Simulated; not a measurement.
# CsI: the cost of one run

Computed with an electronic-structure code (DFT PBEsol, frozen-core PAW, scalar-relativistic unless said, unless a step's input says otherwise).

**1. The structure to begin with**

It takes space group Fm-3m (No. 225, cubic). Conventional cell: a = 7.810 Å, b = 7.810 Å, c = 7.810 Å, α = 90.00°, β = 90.00°, γ = 90.00°. Around Cs (site symmetry m-3m) lie 6 I at 3.91 Å. I (site symmetry m-3m) has 6 Cs at 3.91 Å as nearest neighbours.

As a file:

```cif
data_structure
_symmetry_space_group_name_H-M 'Fm-3m'
_symmetry_Int_Tables_number 225
_cell_length_a 7.8102
_cell_length_b 7.8102
_cell_length_c 7.8102
_cell_angle_alpha 90.000
_cell_angle_beta 90.000
_cell_angle_gamma 90.000
_cell_volume 476.41
loop_
_atom_site_label
_atom_site_type_symbol
_atom_site_symmetry_multiplicity
_atom_site_Wyckoff_symbol
_atom_site_fract_x
_atom_site_fract_y
_atom_site_fract_z
_atom_site_occupancy
Cs1 Cs 4 a 0.00000 0.00000 0.00000 1
I1 I 4 b 0.00000 0.50000 0.00000 1
```

Cartesian axes are those of the input's lattice vectors. The structure goes back to a database entry.

**2. Cell and atoms relaxed, PAW**

Input file input.yaml:

```yaml
crystal:
  lattice:
    - [3.905081252, 3.905081252, 0.0]
    - [-3.905081252, 3.905081252, 0.0]
    - [0.0, 3.905081252, 3.905081252]
  atoms:
    - { symbol: Cs, position: [0.0, 0.0, 0.0] }
    - { symbol: I, position: [0.5, 0.5, 0.0] }
kpoints:
  mp_grid: { grid: [10, 10, 10] }
scf:
  occupations: { method: fermi_dirac, width: 0.1 }
hamiltonian:
  xc: pbesol
  pseudopotentials: { kind: paw }
relax:
  f_tol: 0.002
  max_steps: 80
  cell: {}
output:
  forces: true
  stress: true
```

The run is started by

```sh
> dft run input.yaml --threads 1 --pin off --max-ram 3072MiB --backend cpu --events-out ev --progress --plain --runs-dir out
```

What time and memory should one allow on 1 thread of Intel Xeon 6975P-C (Granite Rapids), shared host?

About 12 s, with a peak of 0.5 GiB.
